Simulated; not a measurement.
**SnGe3O8: further runs on a relaxed guess**

This session takes a relaxed cell of SnGe3O8 and sets out to locate the band edges and the effective masses.

Program: an electronic-structure code. Level of theory: DFT PBE, scalar-relativistic, plane waves, PAW. These are calculated values, not measurements.

## 1. Starting point

Symmetry: Cmmm, No. 65, orthorhombic system. Conventional cell: a = 6.420 Å, b = 6.513 Å, c = 5.991 Å, α = 90.00°, β = 90.00°, γ = 90.00°. Sn (site symmetry mmm) is surrounded by 6 O at 2.04 to 2.08 Å. Ge (site symmetry mm2) is surrounded by 6 O at 1.93 to 1.94 Å. Around Ge (site symmetry mmm) lie 6 O at 1.90 to 2.00 Å. O (site symmetry m) has 2 Ge at 1.90 to 1.93 Å and 1 Sn at 2.04 Å in its first shell of neighbours. Around O (site symmetry m2m) lie 3 Ge at 1.93 to 2.00 Å. O (site symmetry m2m) is surrounded by 2 Ge at 1.94 Å and 1 Sn at 2.08 Å.

Coordinates:

```
Sn Ge O
1.0
     3.21021   -3.25636    0.00000
     3.21021    3.25636    0.00000
     0.00000    0.00000    5.99149
Sn Ge O
1 3 8
Direct
  0.50000 0.50000 0.50000
  0.00000 0.00000 0.75670
  0.00000 0.00000 0.24330
  0.50000 0.50000 0.00000
  0.69905 0.69905 0.76598
  0.69905 0.69905 0.23402
  0.80669 0.19331 0.00000
  0.81871 0.18129 0.50000
  0.30095 0.30095 0.76598
  0.30095 0.30095 0.23402
  0.19331 0.80669 0.00000
  0.18129 0.81871 0.50000
```

It is the end of an earlier relaxation with the same method, from a generated guess; it is a trial structure. At a tolerance of 0.02 Å it has space group Cmmm (No. 65); it has 10.44 Å³/atom, an uncorrected energy of -1.56 eV/atom over the elements and, on its mesh, gap 0.88 eV.

## 2. Seeking the band edges over the whole zone

input.yaml

```yaml
crystal:
  lattice:
    - [3.2102149, -3.2563649, 0.0]
    - [3.2102149, 3.2563649, 0.0]
    - [0.0, 0.0, 5.9914859]
  atoms:
    - { symbol: Sn, position: [0.5, 0.5, 0.5] }
    - { symbol: Ge, position: [0.0, 0.0, 0.756697] }
    - { symbol: Ge, position: [0.0, 0.0, 0.243303] }
    - { symbol: Ge, position: [0.5, 0.5, 0.0] }
    - { symbol: O, position: [0.699053, 0.699053, 0.765984] }
    - { symbol: O, position: [0.699053, 0.699053, 0.234016] }
    - { symbol: O, position: [0.806688, 0.193312, 0.0] }
    - { symbol: O, position: [0.818708, 0.181292, 0.5] }
    - { symbol: O, position: [0.300947, 0.300947, 0.765984] }
    - { symbol: O, position: [0.300947, 0.300947, 0.234016] }
    - { symbol: O, position: [0.193312, 0.806688, 0.0] }
    - { symbol: O, position: [0.181292, 0.818708, 0.5] }
basis:
  ecutwfc: 420
kpoints:
  mp_grid: { grid: [6, 6, 6] }
  band_path: { path: [VBM, CBM], npoints: 2 }
hamiltonian:
  xc: pbe
scf:
  occupations: { method: gaussian, width: 0.02 }
output:
  forces: false
  stress: false
  eigenvalues: true
checkpoint:
  read: start.run
  write: ck
  compress: false
  write_wavefunctions: false
  write_every: 100000
```

Run with:

```sh
$ dft run input.yaml --threads 4 --pin off --max-ram 8192MiB --backend cpu --events-out ev --progress --plain --runs-dir out
```

Log, cut to the lines that bear on the results:

```text
Warning: checkpoint.read: basis.xc_grid differs: saved 2, current 1 (points along each axis for each point of the dense box; where the key is left out runs that use forces, runs that use the stress, dielectric runs by a finite field, finite-displacement phonons, runs of [...]
Warning: RAYON_NUM_THREADS=4 ignored (pool sized by the plan → 4); use --threads N
[...]
Pseudopotentials: kind: paw
Pseudopotential: Sn, paw, valence charge 14, recommended cutoff 420 eV (normal), Sn.paw
Pseudopotential: Ge, paw, valence charge 14, recommended cutoff 420 eV (normal), Ge.paw
Pseudopotential: O, paw, valence charge 6, recommended cutoff 420 eV (normal), O.paw
Functional definition: PBE
[...]
Crystal: 12 atoms, lattice volume = 125.266 Å³
Basis set: ecut = 420 eV, 2465 PW (Γ)
Bands: 64, of which v1, the nominal top of the filled ones, is band 52 counted from 1 (51 counted from 0)
Symmetry: 8 space group operations
Space group: Cmmm (ITA 65), of the structure as read, at distance tolerance 5.0e-5 Å
k-points: 52 of 216
[...]
SCF iter   1: F=—  HF=-23447.595767 eV  |F-HF|=—  |Δ(HF+E_count)|=         —  Δρ=8.91e-6  dr2=7.89e-8  ethr=2.65e-8  ⟨swp⟩=3.6  Hψ=23114  notcnv=0
[...]
SCF iter   2: F=-23447.595767 eV  HF=-23447.595767 eV  |F-HF|=3.14e-9  |Δ(HF+E_count)|=   1.08e-7  Δρ=3.39e-6  dr2=1.18e-8  ethr=7.59e-11  ⟨swp⟩=6.4  Hψ=9452  notcnv=0
[...]
NSCF: frozen V_eff on 52 k-points
NSCF: frozen V_eff on 52 k-points
NSCF: frozen V_eff on 9 k-points
NSCF: frozen V_eff on 6 k-points
NSCF: frozen V_eff on 5 k-points
NSCF: frozen V_eff on 5 k-points
NSCF: frozen V_eff on 5 k-points
NSCF: frozen V_eff on 5 k-points
NSCF: frozen V_eff on 3 k-points
SCF converged after 2 iterations
Free energy (F): -23447.595767 eV
[...]
E sigma→0 (E₀):  -23447.595767 eV
Fermi energy:    9.876754 eV
[...]
--- Band table (eV; the first three rows and the last of 52) ---
[...]
```

It took 14 s on 4 threads of Arm Neoverse V2, shared host; peak memory 0.66 GiB.

start.run is the saved state of the run that this one goes on from.

## 3. Levels beside the edges

input.yaml, as its differences from that of step 2:

```diff
@@ -22,3 +22,2 @@
   mp_grid: { grid: [6, 6, 6] }
-  band_path: { path: [VBM, CBM], npoints: 2 }
 hamiltonian:
@@ -31,2 +30,35 @@
   eigenvalues: true
+  eigenstates:
+    kpoints:
+      - [0.0, 0.0, 0.0]
+      - [0.010218431, 0.010218431, 0.0]
+      - [-0.010218431, -0.010218431, 0.0]
+      - [-0.010365331, 0.010365331, 0.0]
+      - [0.010365331, -0.010365331, 0.0]
+      - [0.0, 0.0, 0.019071492]
+      - [0.0, 0.0, -0.019071492]
+      - [-0.000103874, 0.014554918, 0.0]
+      - [0.000103874, -0.014554918, 0.0]
+      - [0.007225522, 0.007225522, 0.013485581]
+      - [-0.007225522, -0.007225522, -0.013485581]
+      - [-0.007329396, 0.007329396, 0.013485581]
+      - [0.007329396, -0.007329396, -0.013485581]
+      - [-8.4813e-05, 0.011884041, 0.011010931]
+      - [8.4813e-05, -0.011884041, -0.011010931]
+      - [0.0, 0.0, 0.0]
+      - [0.010218431, 0.010218431, 0.0]
+      - [-0.010218431, -0.010218431, 0.0]
+      - [-0.010365331, 0.010365331, 0.0]
+      - [0.010365331, -0.010365331, 0.0]
+      - [0.0, 0.0, 0.019071492]
+      - [0.0, 0.0, -0.019071492]
+      - [-0.000103874, 0.014554918, 0.0]
+      - [0.000103874, -0.014554918, 0.0]
+      - [0.007225522, 0.007225522, 0.013485581]
+      - [-0.007225522, -0.007225522, -0.013485581]
+      - [-0.007329396, 0.007329396, 0.013485581]
+      - [0.007329396, -0.007329396, -0.013485581]
+      - [-8.4813e-05, 0.011884041, 0.011010931]
+      - [8.4813e-05, -0.011884041, -0.011010931]
+    e_range: [-2.37603, 2.37603]
 checkpoint:
```

Run with:

```sh
$ dft run input.yaml --threads 4 --pin off --max-ram 8192MiB --backend cpu --events-out ev --progress --plain --runs-dir out
```

Log, cut to the lines that bear on the results:

```text
Warning: checkpoint.read: basis.xc_grid differs: saved 2, current 1 (points along each axis for each point of the dense box; where the key is left out runs that use forces, runs that use the stress, dielectric runs by a finite field, finite-displacement phonons, runs of [...]
Warning: RAYON_NUM_THREADS=4 ignored (pool sized by the plan → 4); use --threads N
[...]
[... 5 set-up lines as earlier in the session ...]
[...]
Crystal: 12 atoms, lattice volume = 125.266 Å³
Basis set: ecut = 420 eV, 2465 PW (Γ)
Bands: 64, of which v1, the nominal top of the filled ones, is band 52 counted from 1 (51 counted from 0)
[... 2 set-up lines as earlier in the session ...]
k-points: 52 of 216
[...]
SCF iter   1: F=—  HF=-23447.595767 eV  |F-HF|=—  |Δ(HF+E_count)|=         —  Δρ=8.91e-6  dr2=7.89e-8  ethr=2.65e-8  ⟨swp⟩=3.6  Hψ=23114  notcnv=0
[...]
SCF iter   2: F=-23447.595767 eV  HF=-23447.595767 eV  |F-HF|=3.14e-9  |Δ(HF+E_count)|=   1.08e-7  Δρ=3.39e-6  dr2=1.18e-8  ethr=7.59e-11  ⟨swp⟩=6.4  Hψ=9452  notcnv=0
[...]
NSCF: frozen V_eff on 30 k-points
SCF converged after 2 iterations
Free energy (F): -23447.595767 eV
[...]
E sigma→0 (E₀):  -23447.595767 eV
Fermi energy:    9.876754 eV
[...]
--- Band table (eV; the first three rows and the last of 52) ---
[...]
```

Wall time 8.5 s (4 threads of Arm Neoverse V2, shared host); peak memory 0.67 GiB.

The search puts the valence top at k = (0.000, 0.000, 0.000) and the conduction bottom at (0.000, 0.000, 0.000), 0.88 eV apart.

Effective masses from the curvature, by central differences over 0.02 1/Å, in electron masses along Cartesian directions (n/a: flat, of the wrong sign, or not an extremum):

| carrier | band | x | y | z | [110] | [101] | [011] | [111] |
| --- | --- | --- | --- | --- | --- | --- | --- | --- |
| hole | 52 | 1.19 | 1.31 | 2.04 | 1.24 | 1.50 | 1.59 | 1.43 |
| electron | 53 | 0.19 | 0.20 | 0.17 | 0.19 | 0.18 | 0.19 | 0.19 |

Spin-orbit coupling is left out. With atoms this heavy it can split or remix the bands at the edges, so these masses can change.

## 4. Outcome

```
                                     quantity                                         value
                            gap over the zone                               0.88 eV, direct
valence top, conduction bottom (fractional k)  (0.000, 0.000, 0.000), (0.000, 0.000, 0.000)
                                  hole masses  1.19 to 2.04 m0 along the directions sampled
                              electron masses  0.17 to 0.20 m0 along the directions sampled
```

What this shows: Electron masses come out at 0.17 to 0.20 and hole masses at 1.19 to 2.04 m0. These cover the sampled directions only.
